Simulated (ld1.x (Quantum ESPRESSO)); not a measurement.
# A PAW potential for gadolinium, from input to tests

Aim: build the potential from the settings below, then test how well it stands in for the atom: other configurations, scattering, ghost states and the plane-wave cutoff that it needs.

The numbers are computed with ld1.x (Quantum ESPRESSO) 7.5 (PBE, scalar-relativistic, spin-unpolarised reference atom).

### Step 1. The design

Typed settings, in words:

| Property | Result |
| --- | --- |
| element | gadolinium (Gd, Z = 64) |
| type | PAW |
| frozen core | [Kr] 4d10 |
| valence charge | 18 |
| reference configuration | 4f7 5s2 5p6 5d1 6s2 6p0 |
| partial waves | 5s (bound): rcut 1.70, rcutus 1.90 bohr; 6s (bound): rcut 1.70, rcutus 1.90 bohr; 5p (bound): rcut 2.35, rcutus 2.55 bohr; 6p (bound, empty): rcut 2.35, rcutus 2.55 bohr; 5d (bound): rcut 1.80, rcutus 2.00 bohr; 5d channel at 3.05 Ry: rcut 1.80, rcutus 2.00 bohr; 4f (bound): rcut 0.85, rcutus 0.95 bohr; 4f channel at 0.45 Ry: rcut 0.85, rcutus 0.95 bohr |
| local potential | all-electron potential smoothed inside 1.40 bohr (lloc = -1) |
| core correction | Bessel-smoothed model core inside 0.70 bohr |
| augmentation charge | PSQ, inside the norm-conserving radii |

### Step 2. The generation run

The input, Gd.in:

```
 &input
   title='Gd', zed=64., rel=1, dft='PBE', iswitch=3,
   config='[Xe] 4f7 5d1 6s2 6p0',
   nld=4, rlderiv=2.75, eminld=-6.0, emaxld=5.0, deld=0.02
 /
 &inputp
   pseudotype=3, lpaw=.true., tm=.true., lloc=-1, rcloc=1.40,
   nlcc=.true., new_core_ps=.true., rcore=0.70,
   which_augfun='PSQ', rmatch_augfun_nc=.true.,
   file_pseudopw='Gd.UPF', file_wfcaegen='ae.wfc', file_wfcncgen='nc.wfc', file_beta='beta', file_chi='chi', file_wfcusgen='us.wfc'
 /
8
5S  1  0   2.00   0.00  1.70  1.90  0.0
6S  2  0   2.00   0.00  1.70  1.90  0.0
5P  2  1   6.00   0.00  2.35  2.55  0.0
6P  3  1   0.00   0.00  2.35  2.55  0.0
5D  3  2   1.00   0.00  1.80  2.00  0.0
5D  3  2   0.00   3.05  1.80  2.00  0.0
4F  4  3   7.00   0.00  0.85  0.95  0.0
4F  4  3   0.00   0.45  0.85  0.95  0.0
 &test
   configts(1)='4f7 5s2 5p6 5d1 6s2 6p0'
 /
```

Started as:

```bash
$ ld1.x < Gd.in > Gd.out
```

Output in Gd.out (without the banner and most projector matrices):

```text
     Program LD1 v.7.5
     --------------------------- All-electron run ----------------------------

     Gd
     scalar relativistic calculation

     atomic number is 64.00
     dft =PBE   lsd =0 sic =0 latt =0  beta=0.20 tr2=1.0E-14
     Exchange-correlation= PBE
                           (   1   4   3   4   0   0   0)
     mesh =1263 r(mesh) = 101.10069 a.u. xmin = -7.00 dx = 0.01250
     1 Ry =  13.60569312 eV, c = 137.03599908

     n l     nl                  e(Ry)          e(Ha)          e(eV)
     1 0     1S 1( 2.00)     -3682.6465     -1841.3232    -50104.9578
     2 0     2S 1( 2.00)      -608.0523      -304.0261     -8272.9725
     2 1     2P 1( 6.00)      -541.0631      -270.5315     -7361.5380
     3 0     3S 1( 2.00)      -134.8010       -67.4005     -1834.0609
     3 1     3P 1( 6.00)      -114.0520       -57.0260     -1551.7563
     4 0     4S 1( 2.00)       -27.1531       -13.5766      -369.4372
     4 1     4P 1( 6.00)       -20.3145       -10.1572      -276.3922
     3 2     3D 1(10.00)       -86.6770       -43.3385     -1179.3013
     5 0     5S 1( 2.00)        -3.6558        -1.8279       -49.7402
     5 1     5P 1( 6.00)        -2.0039        -1.0019       -27.2641
     4 2     4D 1(10.00)       -10.8571        -5.4285      -147.7178
     4 3     4F 1( 7.00)        -0.6392        -0.3196        -8.6969
     5 2     5D 1( 1.00)        -0.1862        -0.0931        -2.5327
     6 0     6S 1( 2.00)        -0.3032        -0.1516        -4.1258
     6 1     6P 1( 0.00)        -0.0980        -0.0490        -1.3329

     final scf error:  4.0E-15 reached in  34 iterations

     Etot =  -22542.247590 Ry,  -11271.123795 Ha, -306702.903007 eV

     Ekin =   24207.990307 Ry,   12103.995153 Ha,  329366.487240 eV
     Encl =  -54990.239645 Ry,  -27495.119823 Ha, -748180.325376 eV
     Eh   =    8737.032733 Ry,    4368.516366 Ha,  118873.386168 eV
     Exc  =    -497.030984 Ry,    -248.515492 Ha,   -6762.451039 eV

     normalization and overlap integrals

     s(1S/1S) =  1.000000  <r> =   0.0219  <r2> =    0.0007  r(max) =   0.0140
     s(2S/2S) =  1.000000  <r> =   0.0933  <r2> =    0.0103  r(max) =   0.0794
     s(2P/2P) =  1.000000  <r> =   0.0824  <r2> =    0.0083  r(max) =   0.0642
     s(3S/3S) =  1.000000  <r> =   0.2444  <r2> =    0.0682  r(max) =   0.2239
     s(3P/3P) =  1.000000  <r> =   0.2430  <r2> =    0.0684  r(max) =   0.2212
     s(4S/4S) =  1.000000  <r> =   0.5528  <r2> =    0.3448  r(max) =   0.5174
     s(4P/4P) =  1.000000  <r> =   0.5851  <r2> =    0.3893  r(max) =   0.5372
     s(3D/3D) =  1.000000  <r> =   0.2212  <r2> =    0.0575  r(max) =   0.1811
     s(5S/5S) =  1.000000  <r> =   1.3324  <r2> =    1.9970  r(max) =   1.1956
     s(5P/5P) =  1.000000  <r> =   1.5609  <r2> =    2.7695  r(max) =   1.3547
     s(4D/4D) =  1.000000  <r> =   0.6359  <r2> =    0.4690  r(max) =   0.5577
     s(4F/4F) =  1.000000  <r> =   0.8661  <r2> =    0.9898  r(max) =   0.5647
     s(5D/5D) =  1.000000  <r> =   2.8481  <r2> =   10.0759  r(max) =   1.9467
     s(6S/6S) =  1.000000  <r> =   3.9903  <r2> =   18.1072  r(max) =   3.3741
     s(6P/6P) =  1.000000  <r> =   5.6409  <r2> =   36.7719  r(max) =   4.5545

     ------------------------ End of All-electron run ------------------------

     --------------------- Generating PAW atomic setup --------------------

      Generating local potential from pseudized AE potential:
      Matching radius rcloc =   1.4000

      Local pseudo, rcloc= 1.407 Estimated cut-off energy=    12.56 Ry

      Computing core charge for nlcc:

       r > 0.71 : true rho core
      Core charge pseudized with two Bessel functions
      Integrated core pseudo-charge :  26.94
      Wfc-us  5S rcutus= 1.899  Estimated cut-off energy=    14.82 Ry
      Wfc-us  6S rcutus= 1.899  Estimated cut-off energy=    28.47 Ry
      Wfc-us  5P rcutus= 2.563  Estimated cut-off energy=    13.10 Ry
      Wfc-us  6P rcutus= 2.563  Estimated cut-off energy=    24.34 Ry
      Wfc-us  5D rcutus= 1.996  Estimated cut-off energy=    27.87 Ry
      Wfc-us  5D rcutus= 1.996  Estimated cut-off energy=    40.86 Ry
      Wfc-us  4F rcutus= 0.943  Estimated cut-off energy=   176.03 Ry
      Wfc-us  4F rcutus= 0.943  Estimated cut-off energy=   181.89 Ry

     Required augmentation: PSQ   radius:    2.550000

     Q pseudized with Bessel functions
     Expected ecutrho=     933.4547 due to l1=  3   l2=  3

     Estimated PAW energy = -682.964334 Ryd

     The PAW screened D coefficients
    15.47749     5.24389     0.00000     0.00000     0.00000     0.00000
     0.00000     0.00000
     5.24389     1.79668     0.00000     0.00000     0.00000     0.00000
     0.00000     0.00000
     0.00000     0.00000     1.03559     1.43825     0.00000     0.00000
     0.00000     0.00000
     0.00000     0.00000     1.43825     0.89055     0.00000     0.00000
     0.00000     0.00000
     0.00000     0.00000     0.00000     0.00000     0.40547     0.55052
     0.00000     0.00000
     0.00000     0.00000     0.00000     0.00000     0.55052     0.78934
     0.00000     0.00000
     0.00000     0.00000     0.00000     0.00000     0.00000     0.00000
    -7.59732    -4.59503
     0.00000     0.00000     0.00000     0.00000     0.00000     0.00000
    -4.59503    -2.77541

     The PAW descreened D coefficients (US)
     1.36998     0.11002     0.00000     0.00000     0.00000     0.00000
     0.00000     0.00000
     0.11002     0.06781     0.00000     0.00000     0.00000     0.00000
     0.00000     0.00000
     0.00000     0.00000     3.87799     0.11502     0.00000     0.00000
     0.00000     0.00000
     0.00000     0.00000     0.11502    -1.28524     0.00000     0.00000
     0.00000     0.00000
     0.00000     0.00000     0.00000     0.00000     0.46796     0.28326
     0.00000     0.00000
     0.00000     0.00000     0.00000     0.00000     0.28326     0.07146
     0.00000     0.00000
     0.00000     0.00000     0.00000     0.00000     0.00000     0.00000
    -0.38749     2.80036
     0.00000     0.00000     0.00000     0.00000     0.00000     0.00000
     2.80036     0.45550

     ------------------- End of pseudopotential generation -------------------

     [... the all-electron block is printed once more ...]


     Computing logarithmic derivative in   2.74529
     Computing logarithmic derivative in   2.74529
     Computing the partial wave expansion
     R is outside the sphere for l=    0 j= 0.00
     R is outside the sphere for l=    0 j= 0.00
     R is outside the sphere for l=    1 j= 0.00
     R is outside the sphere for l=    1 j= 0.00
     R is outside the sphere for l=    2 j= 0.00
     R is outside the sphere for l=    2 j= 0.00
     R is outside the sphere for l=    3 j= 0.00
     R is outside the sphere for l=    3 j= 0.00

     ---------------------- Testing the pseudopotential ----------------------

     Gd
     scalar relativistic calculation

     atomic number is 64.00   valence charge is 18.00
     dft = SLA  PW   PBX  PBC   lsd =0 sic =0 latt =0  beta=0.20 tr2=1.0E-14
     mesh =1263 r(mesh) = 101.10069 xmin = -7.00 dx = 0.01250

     n l     nl             e AE (Ry)        e PS (Ry)    De AE-PS (Ry)
     4 3     4F   1( 7.00)       -0.63921       -0.63918       -0.00002
     1 0     5S   1( 2.00)       -3.65584       -3.65582       -0.00002
     2 1     5P   1( 6.00)       -2.00387       -2.00385       -0.00002
     3 2     5D   1( 1.00)       -0.18615       -0.18614       -0.00001
     2 0     6S   1( 2.00)       -0.30324       -0.30323       -0.00001
     3 1     6P   1( 0.00)       -0.09796       -0.09796        0.00000

     eps = 4.4E-16  iter = 14

     Etot =  -22542.247590 Ry,  -11271.123795 Ha, -306702.903007 eV
     Etotps =  -682.964331 Ry,    -341.482166 Ha,   -9292.203104 eV

     Ekin =     422.627098 Ry,     211.313549 Ha,    5750.134597 eV
     Encl =    -811.981737 Ry,    -405.990868 Ha,  -11047.574334 eV
     Ehrt =     203.421284 Ry,     101.710642 Ha,    2767.687559 eV
     Ecxc =    -497.030976 Ry,    -248.515488 Ha,   -6762.450926 eV
     (Ecc =    -101.982889 Ry,     -50.991445 Ha,   -1387.547894 eV)

     ---------------------- End of pseudopotential test ----------------------
```

It took 2.4 s on 1 thread, shared host. (Generation and the later configuration tests together.)

Partial waves on a coarse radial grid (AE all-electron, PS pseudo):

```csv
r (bohr),6p AE,6p PS
0.128,0.0471,0.0161
0.255,0.0232,0.0616
0.382,-0.0908,0.1297
0.510,-0.1009,0.2108
0.638,-0.0334,0.2926
0.765,0.0520,0.3627
0.893,0.1236,0.4125
1.020,0.1689,0.4349
1.148,0.1884,0.4280
1.275,0.1857,0.3939
1.402,0.1660,0.3375
1.530,0.1342,0.2657
1.658,0.0945,0.1870
1.785,0.0507,0.1091
1.912,0.0049,0.0370
2.040,-0.0415,-0.0271
2.168,-0.0868,-0.0821
2.295,-0.1299,-0.1290
2.422,-0.1705,-0.1705
2.550,-0.2088,-0.2088
2.678,-0.2442,-0.2442
2.805,-0.2765,-0.2765
2.932,-0.3058,-0.3058
3.060,-0.3326,-0.3326
3.188,-0.3565,-0.3565
3.315,-0.3776,-0.3776
```

### Step 3. Transferability test

The input, Gd.test.in:

```
 &input
   title='Gd', zed=64., rel=1, dft='PBE', iswitch=2,
   config='[Xe] 4f7 5d1 6s2 6p0'
 /
 &test
   file_pseudo='Gd.UPF', nconf=8,
   configts(1)='4f7 5s2 5p6 5d1 6s2 6p0',
   configts(2)='4f7 5s2 5p6 5d1 6s1 6p0',
   configts(3)='4f7 5s2 5p6 5d1 6s0 6p0',
   configts(4)='4f7 5s2 5p6 5d0 6s0 6p0',
   configts(5)='4f8 5s2 5p6 5d0 6s1 6p0',
   configts(6)='4f6 5s2 5p6 5d2 6s2 6p0',
   configts(7)='4f7 5s2 5p6 5d0 6s2 6p1',
   configts(8)='4f7 5s2 5p6 5d2 6s0 6p0'
 /
```

Started as:

```bash
$ ld1.x < Gd.test.in > Gd.test.out
```

Gd.test.out, the pseudopotential blocks:

```text
     ---------------------- Testing the pseudopotential ----------------------

     Gd
     scalar relativistic calculation

     atomic number is 64.00   valence charge is 18.00
     dft =SLA  PW   PBX  PBC   lsd =0 sic =0 latt =0  beta=0.20 tr2=1.0E-14
     mesh =1263 r(mesh) = 101.10069 xmin = -7.00 dx = 0.01250

     n l     nl             e AE (Ry)        e PS (Ry)    De AE-PS (Ry)
     4 3     4F   1( 7.00)       -0.63921       -0.63918       -0.00002
     1 0     5S   1( 2.00)       -3.65584       -3.65582       -0.00002
     2 1     5P   1( 6.00)       -2.00387       -2.00385       -0.00002
     3 2     5D   1( 1.00)       -0.18615       -0.18614       -0.00001
     2 0     6S   1( 2.00)       -0.30324       -0.30323       -0.00001
     3 1     6P   1( 0.00)       -0.09796       -0.09796        0.00000

     eps = 3.4E-16  iter = 14

     Etot =  -22542.247590 Ry,  -11271.123795 Ha, -306702.903008 eV
     Etotps =  -682.964331 Ry,    -341.482166 Ha,   -9292.203104 eV

     Ekin =     422.627098 Ry,     211.313549 Ha,    5750.134597 eV
     Encl =    -811.981737 Ry,    -405.990868 Ha,  -11047.574334 eV
     Ehrt =     203.421284 Ry,     101.710642 Ha,    2767.687559 eV
     Ecxc =    -497.030976 Ry,    -248.515488 Ha,   -6762.450926 eV
     (Ecc =    -101.982889 Ry,     -50.991445 Ha,   -1387.547894 eV)

     ---------------------- End of pseudopotential test ----------------------

     ---------------------- Testing the pseudopotential ----------------------

     Gd
     [...]
     n l     nl             e AE (Ry)        e PS (Ry)    De AE-PS (Ry)
     4 3     4F   1( 7.00)       -1.10470       -1.10471        0.00001
     1 0     5S   1( 2.00)       -4.12176       -4.12176        0.00000
     2 1     5P   1( 6.00)       -2.46922       -2.46919       -0.00003
     3 2     5D   1( 1.00)       -0.61762       -0.61760       -0.00003
     2 0     6S   1( 1.00)       -0.68174       -0.68172       -0.00002
     3 1     6P   1( 0.00)       -0.42135       -0.42150        0.00015

     eps = 2.1E-15  iter = 18

     Etot =  -22541.759205 Ry,  -11270.879602 Ha, -306696.258189 eV
     Etotps =  -682.475812 Ry,    -341.237906 Ha,   -9285.556460 eV
     dEtot_ae =       0.488385 Ry
     dEtot_ps =       0.488519 Ry,   Delta E=      -0.000134 Ry

     [...]
     ---------------------- End of pseudopotential test ----------------------

     ---------------------- Testing the pseudopotential ----------------------

     Gd
     [...]
     n l     nl             e AE (Ry)        e PS (Ry)    De AE-PS (Ry)
     4 3     4F   1( 7.00)       -1.65115       -1.64771       -0.00343
     1 0     5S   1( 2.00)       -4.66838       -4.66683       -0.00156
     2 1     5P   1( 6.00)       -3.01217       -3.01112       -0.00105
     3 2     5D   1( 1.00)       -1.11556       -1.11513       -0.00043
     2 0     6S   1( 0.00)       -1.10492       -1.10486       -0.00006
     3 1     6P   1( 0.00)       -0.78877       -0.78984        0.00107

     eps = 4.6E-15  iter = 19

     Etot =  -22540.869868 Ry,  -11270.434934 Ha, -306684.158152 eV
     Etotps =  -681.586266 Ry,    -340.793133 Ha,   -9273.453576 eV
     dEtot_ae =       1.377721 Ry
     dEtot_ps =       1.378065 Ry,   Delta E=      -0.000343 Ry

     [...]
     ---------------------- End of pseudopotential test ----------------------

     ---------------------- Testing the pseudopotential ----------------------

     Gd
     [...]
     n l     nl             e AE (Ry)        e PS (Ry)    De AE-PS (Ry)
     4 3     4F   1( 7.00)       -2.47659       -2.44367       -0.03291  !
     1 0     5S   1( 2.00)       -5.48891       -5.47372       -0.01519  !
     2 1     5P   1( 6.00)       -3.81042       -3.79994       -0.01048  !
     3 2     5D   1( 0.00)       -1.81445       -1.80900       -0.00546  !
     2 0     6S   1( 0.00)       -1.65594       -1.65426       -0.00169
     3 1     6P   1( 0.00)       -1.26012       -1.26765        0.00752  !

     eps = 6.5E-15  iter = 24

     Etot =  -22539.411998 Ry,  -11269.705999 Ha, -306664.322822 eV
     Etotps =  -680.130714 Ry,    -340.065357 Ha,   -9253.649775 eV
     dEtot_ae =       2.835591 Ry
     dEtot_ps =       2.833617 Ry,   Delta E=       0.001974 Ry

     [...]
     ---------------------- End of pseudopotential test ----------------------
```

4 tests gave no usable energy difference (4f8 5s2 5p6 5d0 6s1 6p0; 4f6 5s2 5p6 5d2 6s2 6p0; 4f7 5s2 5p6 5d0 6s2 6p1; 4f7 5s2 5p6 5d2 6s0 6p0); the test run stopped with "negative rho".

Energies count from the reference configuration 4f7 5s2 5p6 5d1 6s2 6p0; the error is all-electron less pseudo.

```csv
valence configuration,charge,ΔE all-electron (eV),error AE − PS (meV)
4f7 5s2 5p6 5d1 6s1 6p0,+1,6.645,-1.8
4f7 5s2 5p6 5d1 6s0 6p0,+2,18.745,-4.7
4f7 5s2 5p6 5d0 6s0 6p0,+3,38.580,+27
```

### Step 4. Scattering by logarithmic derivatives

Taken from the files of the generation run. The phase is arctan(r·u′/u) with u = r·R, unwrapped, with energies in Ry. A pole is an energy at which the radial function vanishes at the test radius. The pseudo phase is shifted by a multiple of π to meet the all-electron one at the reference energy. Levels narrower than the energy grid can be missing from the poles. Left out: p, where the overlap operator is not positive , so their phases aren't trusted. The last column is the largest difference on the grid between −1 and +1 Ry.

| channel | radius (bohr) | reference (Ry) | poles AE | poles PS | window around the reference with phases within 0.05 rad (Ry) | largest difference near zero (rad) |
| --- | --- | --- | --- | --- | --- | --- |
| s | 2.75 | -0.30 | -3.57, 3.24 | -3.57, 1.11, 3.27 | below 1.0 | 0.013 |
| d | 2.75 | -0.19 | 0.78 | 0.78 | the whole range | 0.000 |
| f | 2.75 | -0.64 | -0.60, 3.86 | -0.60, 3.86 | the whole range | 0.000 |

Phases (rad) along the scan:

```csv
E (Ry),s AE,s PS,f AE,f PS
-6.00,1.401,1.401,1.430,1.430
-5.48,1.389,1.389,1.424,1.424
-4.96,1.371,1.371,1.417,1.417
-4.44,1.340,1.340,1.410,1.410
-3.92,1.199,1.199,1.401,1.401
-3.40,-1.685,-1.685,1.391,1.391
-2.88,-1.768,-1.769,1.378,1.378
-2.36,-1.813,-1.813,1.362,1.362
-1.84,-1.863,-1.863,1.340,1.340
-1.32,-1.935,-1.935,1.306,1.306
-0.80,-2.062,-2.063,1.183,1.183
-0.28,-2.352,-2.352,-1.844,-1.844
0.24,-3.169,-3.171,-1.942,-1.942
0.76,-4.076,-4.089,-2.092,-2.091
1.28,-4.409,-7.522,-2.469,-2.469
1.80,-4.550,-7.686,-3.545,-3.545
2.32,-4.629,-7.766,-4.287,-4.288
2.84,-4.681,-7.820,-4.529,-4.529
3.36,-4.721,-7.860,-4.643,-4.643
3.88,-4.755,-7.895,-4.715,-4.715
4.40,-4.788,-7.929,-4.773,-4.773
4.92,-4.824,-7.966,-4.833,-4.833
```

### Step 5. Cutoff and ghost test in a Bessel basis

This step uses the generator's waves and projectors in a separate script. Basis: spherical Bessel functions vanishing at 20 bohr, q² up to the cutoff; potential fixed at the reference.

No cutoffs are read. The overlap operator is not positive in p (lowest eigenvalue -0.297), so the test is not defined there. The ghost test is not conclusive.

### Step 6. Results

| quantity | value |
| --- | --- |
| cutoffs | not determined |
| bound ghosts | not determined |
| largest test error (AE − PS) | +27 meV, for 4f7 5s2 5p6 5d0 6s0 6p0 (4 tests unsolved) |
| largest phase difference near zero energy, channels read | 0.013 rad |
| lowest eigenvalue of the overlap (Bessel basis) | -0.297 (p) |
| density cutoff estimated by the generator | 933 Ry |

The overlap operator is not positive definite in p, so a plane-wave run would break down once the basis is large enough. The worst unpolarised test, 4f7 5s2 5p6 5d0 6s0 6p0, is off by 27 meV on 38.6 eV; by total energies transferability rates as fair where solved. The test run broke off, so later configurations gave nothing; the verdict rests on few tests. No cutoffs are read. Ghosts could not be judged. Near zero energy the phases of the channels with partial waves that could be evaluated agree within 0.013 rad. The pseudo curves have a pole with no partner nearby in the atom's: s at 1.11 Ry. At positive energy that is a spurious or a displaced resonance.
